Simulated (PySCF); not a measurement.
# C7H11F: a tour of settings, part 2 of 2

PySCF 2.14.0. Atoms count from 0. Earlier steps stand in the parts before.

## Step 5: Indirect couplings: PBE0/IGLO-II

Job settings and geometry (Å):

```
{"job": {"kind": "j", "xc": "PBE0", "basis": "IGLO-II"}, "charge": 0, "multiplicity": 1}
C      2.346850     0.020132    -0.053671
C      0.896920     0.010225    -0.538769
C      0.230985     1.314852    -0.211828
C     -1.002922     1.383076     0.252617
F     -1.549180     2.592941     0.549637
C     -1.916685     0.229417     0.500893
C     -1.375169    -1.013984    -0.200044
C      0.118698    -1.156263     0.075415
H      2.383214     0.170511     1.023192
H      2.831169    -0.925262    -0.287708
H      2.905705     0.821051    -0.531717
H      0.903370    -0.104558    -1.631254
H      0.802086     2.217392    -0.368798
H     -2.917621     0.480262     0.140907
H     -1.992772     0.057827     1.579737
H     -1.911438    -1.898161     0.147833
H     -1.536033    -0.924070    -1.276296
H      0.285310    -1.166968     1.154700
H      0.487709    -2.099167    -0.332308
```

With the program's defaults for keys left out, this is: PBE0/IGLO-II indirect spin-spin coupling, non-relativistic, gas phase.

Standard output:

```text
coarse grid: 15512 points
cycle   1  E = -372.8096324514  dE =  1.020e+00  |g| = 5.788e-01  |ddm| = 3.317e+00
cycle   2  E = -372.7744293222  dE =  3.520e-02  |g| = 7.382e-01  |ddm| = 9.027e-01
cycle   3  E = -372.8776719097  dE = -1.032e-01  |g| = 9.251e-02  |ddm| = 5.140e-01
cycle   4  E = -372.8791307602  dE = -1.459e-03  |g| = 5.180e-02  |ddm| = 1.105e-01
cycle   5  E = -372.8797574295  dE = -6.267e-04  |g| = 1.034e-02  |ddm| = 4.350e-02
cycle   6  E = -372.8797747851  dE = -1.736e-05  |g| = 4.438e-03  |ddm| = 9.681e-03
cycle   7  E = -372.8797785730  dE = -3.788e-06  |g| = 7.093e-04  |ddm| = 3.742e-03
final grid: 149152 points
cycle   8  E = -372.8726946734  dE = -1.051e-04  |g| = 9.346e-03  |ddm| = 3.965e-02
cycle   9  E = -372.8726825387  dE =  1.213e-05  |g| = 1.216e-02  |ddm| = 1.582e-02
cycle  10  E = -372.8727150996  dE = -3.256e-05  |g| = 1.608e-03  |ddm| = 9.663e-03
cycle  11  E = -372.8727154895  dE = -3.899e-07  |g| = 4.388e-04  |ddm| = 1.492e-03
cycle  12  E = -372.8727155223  dE = -3.285e-08  |g| = 1.315e-04  |ddm| = 4.111e-04
cycle  13  E = -372.8727155257  dE = -3.383e-09  |g| = 5.656e-05  |ddm| = 1.338e-04
cycle  14  E = -372.8727155264  dE = -7.373e-10  |g| = 8.029e-06  |ddm| = 4.453e-05
converged SCF energy = -372.8727155264

Indirect spin-spin couplings (Hz)
  i      j    bonds     total        FC       PSO       DSO        SD
  0 C    1 C    1     33.072    33.194    -0.347     0.226         -
  0 C    2 C    2     -1.528    -1.377    -0.193     0.042         -
  0 C    3 C    3      4.070     3.964     0.139    -0.034         -
  0 C    4 F    4      2.371     2.406     0.390    -0.192    -0.233
  0 C    5 C    4     -0.812    -0.812     0.046    -0.046         -
  0 C    6 C    3      4.145     4.189     0.012    -0.056         -
  0 C    7 C    2     -0.293    -0.103    -0.217     0.026         -
  0 C    8 H    1    118.191   116.626     0.826     0.739         -
  0 C    9 H    1    115.934   114.313     0.915     0.706         -
  0 C   10 H    1    116.854   115.237     0.912     0.706         -
  0 C   11 H    2     -5.127    -5.088     0.053    -0.092         -
  0 C   12 H    3      4.628     4.608    -0.078     0.098         -
  0 C   13 H    5      0.436     0.460     0.277    -0.301         -
  0 C   14 H    5      1.896     1.916     0.132    -0.152         -
  0 C   15 H    4      0.349     0.364     0.269    -0.284         -
  0 C   16 H    4     -0.346    -0.322     0.206    -0.229         -
  0 C   17 H    3      3.729     3.730    -0.135     0.135         -
  0 C   18 H    3      1.184     1.205    -0.018    -0.003         -
  1 C    2 C    1     41.753    42.573    -1.111     0.290         -
  1 C    3 C    2      2.955     3.037    -0.129     0.046         -
  1 C    4 F    3      4.424     5.825    -2.014    -0.270     0.883
  1 C    5 C    3      1.445     1.484    -0.057     0.018         -
  1 C    6 C    2     -1.015    -0.867    -0.199     0.052         -
  1 C    7 C    1     31.967    32.238    -0.541     0.270         -
  1 C    8 H    2     -5.213    -5.268     0.086    -0.030         -
  1 C    9 H    2     -3.804    -3.823     0.068    -0.049         -
  1 C   10 H    2     -4.060    -4.085     0.083    -0.058         -
  1 C   11 H    1    120.878   119.325     0.358     1.195         -
  1 C   12 H    2      0.642     0.704     0.033    -0.095         -
  1 C   13 H    4     -0.874    -0.836     0.242    -0.279         -
  1 C   14 H    4     -1.668    -1.641     0.130    -0.158         -
  1 C   15 H    3      8.515     8.558     0.316    -0.359         -
  1 C   16 H    3      3.442     3.404    -0.159     0.197         -
  1 C   17 H    2     -4.239    -4.270    -0.029     0.060         -
  1 C   18 H    2     -3.705    -3.666    -0.055     0.016         -
  2 C    3 C    1     90.933    99.069    -8.451     0.314         -
  2 C    4 F    2     14.787    24.662   -19.834    -0.142    10.102
  2 C    5 C    2      4.841     5.108    -0.261    -0.006         -
  2 C    6 C    3      2.530     2.631    -0.132     0.031         -
  2 C    7 C    2     -2.015    -1.913    -0.151     0.049         -
  2 C    8 H    3      2.665     2.637    -0.140     0.168         -
  2 C    9 H    3     10.663    10.718     0.304    -0.359         -
  2 C   10 H    3      3.104     3.136    -0.173     0.141         -
  2 C   11 H    2     -7.619    -7.611    -0.092     0.084         -
  2 C   12 H    1    146.668   145.479     0.073     1.116         -
  2 C   13 H    3      3.316     3.351     0.351    -0.386         -
  2 C   14 H    3      4.526     4.589     0.186    -0.249         -
  2 C   15 H    4     -0.651    -0.531     0.251    -0.371         -
  2 C   16 H    4     -0.375    -0.297    -0.146     0.067         -
  2 C   17 H    3      1.245     1.299    -0.116     0.062         -
  2 C   18 H    3      7.631     7.720     0.290    -0.379         -
  3 C    4 F    1   -340.168  -338.490    -4.945     0.936     2.331
  3 C    5 C    1     49.250    50.605    -1.671     0.316         -
  3 C    6 C    2      0.031     0.100    -0.147     0.077         -
  3 C    7 C    3      5.966     6.073    -0.174     0.067         -
  3 C    8 H    4     -0.209    -0.218     0.005     0.004         -
  3 C    9 H    4      2.405     2.401     0.274    -0.270         -
  3 C   10 H    4      0.157     0.099     0.238    -0.180         -
  3 C   11 H    3      5.817     5.945    -0.012    -0.116         -
  3 C   12 H    2     -8.015    -6.379    -1.434    -0.203         -
  3 C   13 H    2    -11.158   -11.105    -0.163     0.110         -
  3 C   14 H    2    -10.861   -10.796    -0.210     0.145         -
  3 C   15 H    3     11.124    11.146     0.291    -0.313         -
  3 C   16 H    3      0.909     0.959    -0.199     0.150         -
  3 C   17 H    4     -0.495    -0.421    -0.257     0.183         -
  3 C   18 H    4     -0.819    -0.723     0.205    -0.301         -
  4 F    5 C    2     21.195    25.478    -4.843    -0.030     0.590
  4 F    6 C    3      6.773     7.036    -0.435    -0.273     0.445
  4 F    7 C    4     -2.011    -1.573    -0.170    -0.248    -0.019
  4 F    8 H    5      0.449     0.098     0.524    -0.429     0.256
  4 F    9 H    5      2.343     2.273     1.152    -1.036    -0.046
  4 F   10 H    5     -0.545    -0.153     0.420    -0.588    -0.224
  4 F   11 H    4      6.908     6.872     1.025    -1.077     0.088
  4 F   12 H    3     13.618    18.110    -3.685     0.023    -0.831
  4 F   13 H    3      6.855     6.896     0.330     0.167    -0.538
  4 F   14 H    3     -6.178    -6.853     1.137    -0.412    -0.050
  4 F   15 H    4      5.713     5.724     1.106    -1.302     0.184
  4 F   16 H    4     -1.400    -1.083     0.584    -0.858    -0.044
  4 F   18 H    5      2.906     3.407     0.888    -1.354    -0.035
  5 C    6 C    1     31.027    31.008    -0.223     0.242         -
  5 C    7 C    2     -1.962    -1.870    -0.138     0.045         -
  5 C   11 H    4     -1.694    -1.663     0.131    -0.162         -
  5 C   12 H    3      4.852     4.983     0.326    -0.457         -
  5 C   13 H    1    121.712   120.142     0.554     1.017         -
  5 C   14 H    1    120.498   118.875     0.587     1.035         -
  5 C   15 H    2     -3.835    -3.825     0.048    -0.058         -
  5 C   16 H    2     -3.693    -3.699     0.026    -0.020         -
  5 C   17 H    3      3.842     3.787    -0.122     0.177         -
  5 C   18 H    3      8.125     8.166     0.340    -0.381         -
  6 C    7 C    1     29.973    30.140    -0.407     0.239         -
  6 C    8 H    4     -0.248    -0.229     0.164    -0.183         -
  6 C   10 H    4      1.392     1.417     0.264    -0.289         -
  6 C   11 H    3      1.091     1.100    -0.073     0.064         -
  6 C   12 H    4      0.362     0.403     0.325    -0.366         -
  6 C   13 H    2     -4.007    -4.025     0.094    -0.075         -
  6 C   14 H    2     -4.627    -4.657     0.087    -0.057         -
  6 C   15 H    1    120.843   119.301     0.614     0.929         -
  6 C   16 H    1    120.166   118.625     0.543     0.998         -
  6 C   17 H    2     -4.355    -4.356     0.022    -0.021         -
  6 C   18 H    2     -3.487    -3.463     0.045    -0.069         -
  7 C    8 H    3      2.746     2.760    -0.097     0.083         -
  7 C    9 H    3      2.413     2.418    -0.112     0.108         -
  7 C   10 H    3     10.161    10.217     0.329    -0.385         -
  7 C   11 H    2     -4.064    -4.043    -0.033     0.012         -
  7 C   12 H    3      5.048     5.105     0.337    -0.395         -
  7 C   13 H    3      6.954     7.004     0.334    -0.383         -
  7 C   14 H    3      1.249     1.232    -0.021     0.039         -
  7 C   15 H    2     -4.060    -4.034     0.049    -0.076         -
  7 C   16 H    2     -4.224    -4.246     0.047    -0.025         -
  7 C   17 H    1    119.242   117.687     0.487     1.068         -
  7 C   18 H    1    119.495   117.932     0.575     0.988         -
  8 H    9 H    2    -13.129   -13.095     2.394    -2.428         -
  8 H   10 H    2    -13.312   -13.287     2.391    -2.416         -
  8 H   11 H    3     12.059    12.225     2.496    -2.662         -
  8 H   12 H    4     -0.259    -0.225    -0.149     0.114         -
  8 H   13 H    6     -0.151    -0.060     0.943    -1.034         -
  8 H   14 H    6     -0.168    -0.135    -0.080     0.047         -
  8 H   18 H    4     -0.358    -0.237     0.588    -0.709         -
  9 H   10 H    2    -13.580   -13.549     2.482    -2.513         -
  9 H   11 H    3      3.149     3.246     0.158    -0.254         -
  9 H   12 H    4      0.198     0.279     1.384    -1.465         -
  9 H   13 H    6      0.213     0.303     1.049    -1.140         -
  9 H   14 H    6      0.163     0.242     0.721    -0.800         -
  9 H   17 H    4     -0.266    -0.189    -0.108     0.031         -
 10 H   11 H    3      3.605     3.690     0.053    -0.138         -
 10 H   15 H    5      0.167     0.252     1.206    -1.290         -
 10 H   16 H    5     -0.206    -0.137     0.820    -0.889         -
 10 H   18 H    4     -0.453    -0.340     1.287    -1.401         -
 11 H   12 H    3      2.714     2.798     0.579    -0.663         -
 11 H   13 H    5      2.259     2.375     0.802    -0.918         -
 11 H   14 H    5      5.049     5.195     1.364    -1.510         -
 11 H   15 H    4     -0.671    -0.555     1.178    -1.294         -
 11 H   16 H    4     -0.257    -0.340    -1.506     1.589         -
 11 H   17 H    3      9.213     9.387     2.343    -2.518         -
 11 H   18 H    3      4.444     4.481    -0.294     0.256         -
 12 H   13 H    4     -1.180    -0.993     1.541    -1.727         -
 12 H   14 H    4     -3.341    -3.163     1.454    -1.632         -
 12 H   17 H    4     -0.556    -0.427     1.129    -1.258         -
 12 H   18 H    4      0.409     0.529     1.662    -1.782         -
 13 H   14 H    2    -17.402   -17.459     1.835    -1.779         -
 13 H   15 H    3      1.766     1.895     0.456    -0.585         -
 13 H   16 H    3      4.816     4.867    -0.255     0.204         -
 13 H   17 H    4     -0.264    -0.167     1.420    -1.517         -
 13 H   18 H    4      0.688     0.784     1.569    -1.665         -
 14 H   15 H    3      5.309     5.358    -0.163     0.113         -
 14 H   16 H    3     10.840    10.998     2.395    -2.554         -
 14 H   17 H    4     -0.241    -0.323    -1.411     1.494         -
 14 H   18 H    4     -0.621    -0.508     1.206    -1.319         -
 15 H   16 H    2    -13.427   -13.433     1.995    -1.988         -
 15 H   17 H    3      2.298     2.405     0.203    -0.309         -
 15 H   18 H    3      4.116     4.211    -0.019    -0.076         -
 16 H   17 H    3     11.407    11.577     2.428    -2.597         -
 16 H   18 H    3      2.158     2.257     0.215    -0.315         -
 17 H   18 H    2    -13.290   -13.323     1.829    -1.796         -
```

Wall time 2.1 min (1 thread of Arm Neoverse N1, shared host); peak memory 1.1 GiB.

A choice of the couplings up to four bonds, sorted by the number of bonds, with means over like pairs; isotopes 13C, 19F, 1H:

```csv
pair,bonds,J (Hz),Fermi contact (Hz),dihedral (°)
C3–F4,1,-340.2,-338.5,–
C2–H12,1,146.7,145.5,–
C5–H13,1,121.7,120.1,–
C1–H11,1,120.9,119.3,–
C6–H15,1,120.8,119.3,–
C5–H14,1,120.5,118.9,–
C6–H16,1,120.2,118.6,–
C7–H18,1,119.5,117.9,–
C7–H17,1,119.2,117.7,–
F4–C5,2,21.2,25.5,–
H13–H14,2,-17.4,-17.5,–
C2–F4,2,14.8,24.7,–
H15–H16,2,-13.4,-13.4,–
H8–H9,2,-13.3,-13.3,–
H17–H18,2,-13.3,-13.3,–
C3–H13,2,-11.2,-11.1,–
C3–H14,2,-10.9,-10.8,–
C3–H12,2,-8.0,-6.4,–
F4–H12,3,13.6,18.1,-1
H16–H17,3,11.4,11.6,176
C3–H15,3,11.1,11.1,168
H14–H16,3,10.8,11.0,166
H11–H17,3,9.2,9.4,168
C1–H15,3,8.5,8.6,174
C5–H18,3,8.1,8.2,174
C2–H18,3,7.6,7.7,169
C7–H13,3,7.0,7.0,167
F4–H11,4,6.9,6.9,–
F4–H15,4,5.7,5.7,–
H12–H14,4,-3.3,-3.2,–
C0–F4,4,2.4,2.4,–
F4–C7,4,-2.0,-1.6,–
C5–H11,4,-1.7,-1.7,–
C1–H14,4,-1.7,-1.6,–
F4–H16,4,-1.4,-1.1,–
H12–H13,4,-1.2,-1.0,–
```

The spin-dipole term was solved for some atoms only; pairs without it lack that part.

Shifts (BP86/6-31G*, unscaled) and these couplings together give the proton spectrum at 400 MHz below.

¹H NMR δ 4.96 (dtd, J = 13.6, 3.0, 1.2 Hz, 1H), 2.76 (m, 1H), 2.41 (m, 1H), 2.13 (m, 1H), 1.91 (m, 1H), 1.87 (m, 1H), 1.84 (m, 1H), 1.28 (m, 1H), 1.03 (d, J = 6.3 Hz, 3H).

## Step 6: Shielding tensors: PBE/pcSseg-0

Job settings and geometry (Å):

```
{"job": {"kind": "nmr", "xc": "PBE", "basis": "pcSseg-0", "pop": false, "scf": {"max_cycle": 70}}, "charge": 0, "multiplicity": 1}
C      1.241484     0.010650    -0.028392
C      0.474471     0.005409    -0.285009
C      0.122191     0.695557    -0.112057
C     -0.530546     0.731647     0.133634
F     -0.819516     1.371666     0.290758
C     -1.013926     0.121362     0.264972
C     -0.727464    -0.536398    -0.105823
C      0.062791    -0.611663     0.039895
H      1.260720     0.090200     0.541269
H      1.497688    -0.489464    -0.152198
H      1.537118     0.434336    -0.281278
H      0.477883    -0.055311    -0.862933
H      0.424303     1.173000    -0.195094
H     -1.543422     0.254059     0.074540
H     -1.054176     0.030590     0.835681
H     -1.011151    -1.004127     0.078204
H     -0.812561    -0.488833    -0.675161
H      0.150929    -0.617326     0.610836
H      0.257998    -1.110459    -0.175791
```

Level: GIAO PBE/pcSseg-0 NMR shielding, non-relativistic, gas phase.

Standard output:

```text
final grid: 149152 points
cycle   1  E = -350.4271263938  dE =  3.257e+01  |g| = 3.811e+00  |ddm| = 7.554e+01
cycle   2  E = -322.6019602701  dE =  2.783e+01  |g| = 1.147e+01  |ddm| = 7.544e+03
cycle   3  E = -353.1552201257  dE = -3.055e+01  |g| = 5.921e-01  |ddm| = 7.564e+03
cycle   4  E = -353.1785505829  dE = -2.333e-02  |g| = 5.733e-01  |ddm| = 5.441e+01
cycle   5  E = -353.2310657069  dE = -5.252e-02  |g| = 1.477e-01  |ddm| = 3.768e+01
cycle   6  E = -353.2341901121  dE = -3.124e-03  |g| = 2.501e-02  |ddm| = 6.895e+00
cycle   7  E = -353.2342993058  dE = -1.092e-04  |g| = 4.460e-03  |ddm| = 8.474e-01
cycle   8  E = -353.2343019763  dE = -2.671e-06  |g| = 1.442e-03  |ddm| = 1.984e-01
cycle   9  E = -353.2343023010  dE = -3.247e-07  |g| = 2.260e-04  |ddm| = 4.331e-02
cycle  10  E = -353.2343023092  dE = -8.221e-09  |g| = 6.220e-05  |ddm| = 1.812e-02
cycle  11  E = -353.2343023099  dE = -7.092e-10  |g| = 1.018e-05  |ddm| = 5.181e-03
converged SCF energy = -353.2343023099

GIAO shielding tensors (ppm)
atom      isotropic    diamagn.    paramagn.     s11        s22        s33       span
  0 C      197.573     235.546     -37.972    110.042    205.069    277.609    167.567
  1 C      222.543     194.102      28.441    163.045    224.959    279.625    116.580
  2 C       86.331     233.785    -147.454     20.608     85.636    152.750    132.141
  3 C       56.856     334.903    -278.047   -142.929     90.989    222.508    365.436
  4 F      198.901     349.827    -150.926     96.862    209.677    290.165    193.303
  5 C      184.760     230.692     -45.932     89.382    187.585    277.314    187.932
  6 C      218.110     215.541       2.569    182.850    227.925    243.556     60.706
  7 C      145.727     230.772     -85.045    105.144    129.175    202.860     97.716
  8 H       57.206      42.250      14.956     50.507     55.963     65.148     14.641
  9 H       58.427      54.802       3.625     48.900     56.800     69.582     20.682
 10 H       58.438      54.690       3.748     49.392     53.807     72.115     22.723
 11 H       57.327      48.387       8.939     45.518     53.649     72.813     27.296
 12 H       51.752      62.115     -10.363     43.969     53.979     57.308     13.339
 13 H       55.043      70.583     -15.540     46.769     50.687     67.673     20.904
 14 H       51.653      53.406      -1.753     43.831     47.786     63.343     19.512
 15 H       57.072      56.037       1.036     46.676     53.675     70.866     24.190
 16 H       57.821      40.209      17.612     50.183     53.680     69.602     19.420
 17 H       58.537      35.639      22.898     44.548     63.254     67.808     23.259
 18 H       52.034      49.054       2.980     45.123     53.893     57.085     11.962
```

It took 30 s on 1 thread of Arm Neoverse N1, shared host; peak memory 0.63 GiB.

The run ended normally, but its values are not to be used for the molecule: all coordinates were scaled by 0.529, as when Å and bohr are mixed up. Its HOMO lies at -1.50 eV, against -5.37 eV in step 4 (BP86/6-31G*), a different level, so the two don't compare directly.

## Step 7: Side by side: electronic excitations

Excitations and ground-state properties, with basis size and wall time:

| run | lowest singlet (eV) | brightest (eV) | f | gap (eV) | α (Å³) | μ (D) | functions | time |
| --- | --- | --- | --- | --- | --- | --- | --- | --- |
| PBE0/def2-SVPD | 6.47 | 7.04 | 0.142 | 7.32 | 11.99 | 2.05 | 251 | 2.8 min |
| B97-2/def2-SVPD | 6.44 | 7.01 | 0.144 | 7.06 | 11.96 | 2.05 | 251 | 90 s |

## Step 8: Results

The summary covers parts 1 to 2.

| quantity | value |
| --- | --- |
| lowest singlet (PBE0/def2-SVPD) | 6.47 eV (192 nm), f = 0.077 |
| brightest single state of those computed | state 2, 7.04 eV, f = 0.142 |
| lowest triplet | 4.38 eV |
| ¹³C shifts against TMS (BP86/6-31G*) | 153.0, 102.1, 33.9, 33.6, 29.2, 26.2, 23.8 ppm |
| ¹H shifts against TMS (BP86/6-31G*, means over atoms taken as alike) | 4.96, 2.76, 2.41, 2.13, 1.91, 1.87, 1.84, 1.28, 1.03 ppm |
| ¹⁹F shifts against CFCl3 (BP86/6-31G*) | -107.7 ppm |
| largest coupling of the table (PBE0/IGLO-II) | ¹J(C,F) C3–F4, -340.2 Hz |
| range of the lowest singlet | 6.44 to 6.47 eV |
| property runs in this session | 5, of which 0 failed and 1 gave unsound results |

**Reading.** Single values in the summary come from the first run of each kind that ended normally (PBE0/def2-SVPD; BP86/6-31G*; PBE0/IGLO-II), which need not be the best level. The first singlet state (HOMO→LUMO 0.79, HOMO→LUMO+1 0.18) lies at 6.47 eV and is bright; of the 6 states computed, the strongest absorption comes from state 2 at 7.04 eV. The lowest triplet lies 2.10 eV below the lowest singlet (triplets in Tamm-Dancoff, singlets in full TDDFT). States above −ε(HOMO) lie where TDDFT describes them poorly and they hang on the basis; the brightest is among them. At BP86/6-31G*: The largest span, 168 ppm, is at F4, where the paramagnetic term is -202 ppm. In the run at PBE0/IGLO-II, the largest coupling of the table is C3–F4, -340.2 Hz, of which the Fermi-contact term gives -338.5 Hz. Couplings across rotatable bonds belong to this one conformer; where others are populated, the observed values are averages. The lowest singlet runs from 6.44 eV (B97-2/def2-SVPD) to 6.47 eV (PBE0/def2-SVPD), while the orbital gap spans 7.06 to 7.32 eV: the excitation energy moves far less from run to run than the orbital gap does. The lowest state need not be the same one in every run.
